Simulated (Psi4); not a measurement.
**AsH3 (arsine) at MP2/cc-pVTZ (density fitting for correlation, ints tolerance 1e-12, sweep point 6)**

What is the vertical ionisation energy of AsH3 (arsine) at MP2/cc-pVTZ (density fitting for correlation, ints tolerance 1e-12, sweep point 6)? 

The results are computed with Psi4 1.11.

4 further runs of the same task are left out: 4 set aside as unsound or not needed.

### 1 Starting point

AsH3 has 4 atoms, charge 0, and is taken as a singlet. As SMILES, `[AsH3]`. The coordinates come from a PBE0-D4/def2-TZVP relaxation.

Bond lengths: As1–H2 1.522 Å, As1–H3 1.522 Å, As1–H4 1.522 Å. Angles: H2–As1–H3 92.0°, H2–As1–H4 92.0°, H3–As1–H4 92.0°.

### 2 A single-point energy at MP2/cc-pVTZ (density fitting for correlation, ints tolerance 1e-12, sweep point 6)

The input, input.in:

```
memory 1600 MB

molecule {
  0 1
  As    -0.215800     0.487600    -0.346000
  H      0.349900     0.630300     1.059400
  H     -1.068000    -0.705500     0.061100
  H      0.933900    -0.412500    -0.774500
  units angstrom
  symmetry c1
}

set basis cc-pVTZ
set puream true
set scf_type direct
set num_frozen_docc 9
set ints_tolerance 1e-12
set maxiter 60

energy('mp2')
```

Command:

```
$ psi4 -n 1 input.in input.out
```

input.out, shortened:

```text
[...]
  Running in c1 symmetry.
[...]
  Nuclear repulsion =   35.153177936618192
[...]
  Multiplicity = 1
[...]
  Nalpha       = 18
  Nbeta        = 18
[...]
    Number of basis functions: 85
[...]
   @DF-RHF iter   1: -2235.12868023803685   -2.94741e+00   2.13090e-02 ADIIS/DIIS
[...]
   @RHF iter  15: -2235.97338561423521   -1.36424e-11   5.01999e-09 DIIS
[...]
    Orbital Energies [Eh]
    ---------------------
    Doubly Occupied:
       1A   -432.571805     2A    -56.296153     3A    -50.140825
       4A    -50.140825     5A    -50.140171     6A     -8.018915
       7A     -5.873308     8A     -5.873308     9A     -5.869756
      10A     -2.107643    11A     -2.107643    12A     -2.103238
      13A     -2.103238    14A     -2.100361    15A     -0.830167
      16A     -0.494782    17A     -0.494777    18A     -0.381575
[...]
  @RHF Final Energy: -2235.97338561423521
   => Energetics <=
    Nuclear Repulsion Energy =             35.1531779366181922
    One-Electron Energy =               -3186.9561486330662774
    Two-Electron Energy =                 915.8295850822127022
    Total Energy =                      -2235.9733856142352124
[...]
 Multipole Moments:
 ------------------------------------------------------------------------------------
     Multipole            Electronic (a.u.)      Nuclear  (a.u.)        Total (a.u.)
 ------------------------------------------------------------------------------------
 L = 1.  Multiply by 2.5417464519 to convert [e a0] to [Debye]
 Dipole X            :         -0.8252874            0.8719188            0.0466314
 Dipole Y            :          1.8647799           -1.9702011           -0.1054212
 Dipole Z            :         -1.3231785            1.3979791            0.0748006
 Magnitude           :                                                    0.1374163
[...]
```

Wall time 1.9 min (1 thread of AMD EPYC, shared host); peak memory 0.62 GiB.

### 3 The doublet cation at the same level

The input, job.dat:

```
memory 1600 mb

molecule {
  1 2
  As    -0.215800     0.487600    -0.346000
  H      0.349900     0.630300     1.059400
  H     -1.068000    -0.705500     0.061100
  H      0.933900    -0.412500    -0.774500
  units angstrom
  symmetry c1
}

set globals {
  reference       uhf
  puream          true
  scf_type        direct
  num_frozen_docc 9
  ints_tolerance  1e-12
  maxiter         150
}

E, wfn = energy('mp2/cc-pVTZ', return_wfn=True)
```

Command:

```
$ psi4 -n 1 job.dat job.out
```

job.out, shortened:

```text
[...]
  Running in c1 symmetry.
[...]
  Nuclear repulsion =   35.153177936618192
[...]
  Multiplicity = 2
[...]
  Nalpha       = 18
  Nbeta        = 17
[...]
    Number of basis functions: 85
[...]
   @DF-UHF iter   1: -2235.01119133441489   -2.82992e+00   1.95436e-02 ADIIS/DIIS
[...]
   @UHF iter  18: -2235.62737434323208   -9.09495e-12   6.57150e-09 DIIS
[...]
   @S^2 Observed:                7.551003914E-01
[...]
    Orbital Energies [Eh]
    ---------------------
    Alpha Occupied:
       1A   -432.909483     2A    -56.631605     3A    -50.478642
       4A    -50.475582     5A    -50.475582     6A     -8.356590
       7A     -6.215920     8A     -6.206593     9A     -6.206593
      10A     -2.442536    11A     -2.442536    12A     -2.442530
      13A     -2.436995    14A     -2.436995    15A     -1.150153
      16A     -0.780522    17A     -0.780517    18A     -0.745589
    Alpha Virtual:
      19A     -0.127102    20A     -0.127099    21A     -0.078649
      22A      0.061665    23A      0.066828    24A      0.066829
      25A      0.102778    26A      0.118150    27A      0.118150
[...]
  @UHF Final Energy: -2235.62737434323208
   => Energetics <=
    Nuclear Repulsion Energy =             35.1531779366181922
    One-Electron Energy =               -3175.2465806276550211
    Two-Electron Energy =                 904.4660283478044676
    Total Energy =                      -2235.6273743432320771
  UHF NO Occupations:
  HONO-2 :   16  A 1.9996938
  HONO-1 :   17  A 1.9981274
[...]
 Multipole Moments:
 ------------------------------------------------------------------------------------
     Multipole            Electronic (a.u.)      Nuclear  (a.u.)        Total (a.u.)
 ------------------------------------------------------------------------------------
 L = 1.  Multiply by 2.5417464519 to convert [e a0] to [Debye]
 Dipole X            :         -0.8181651            0.8719188            0.0537537
 Dipole Y            :          1.8487437           -1.9702011           -0.1214574
 Dipole Z            :         -1.3118054            1.3979791            0.0861738
 Magnitude           :                                                    0.1583265
[...]
```

Wall time 2.2 min (1 thread of AMD EPYC, shared host); peak memory 0.62 GiB.

### 4 What came out

Level: MP2/cc-pVTZ (density fitting for correlation, ints tolerance 1e-12, sweep point 6), 9 core orbitals frozen.

| quantity | value |
| --- | --- |
| singlet AsH3: total energy | -2236.20508 Eh |
| singlet AsH3: HOMO energy (Hartree–Fock orbitals) | -10.38 eV |
| singlet AsH3: LUMO energy (Hartree–Fock orbitals) | 3.57 eV |
| singlet AsH3: HOMO–LUMO gap (Hartree–Fock orbitals) | 13.96 eV |
| singlet AsH3: correlation energy (9 core orbitals frozen) | -231.7 mEh |
| doublet cation: total energy | -2235.82459 Eh |
| doublet cation: HOMO energy (Hartree–Fock orbitals) (highest over α and β) | -20.29 eV |
| doublet cation: LUMO energy (Hartree–Fock orbitals) (lowest over α and β) | -8.56 eV |
| doublet cation: correlation energy (9 core orbitals frozen) | -197.2 mEh |
| doublet cation: ⟨S²⟩ of the reference determinant | 0.755 |
| vertical ionisation energy (to the doublet cation) | 10.354 eV |

The vertical ionisation energy comes to 10.35 eV (999 kJ/mol).
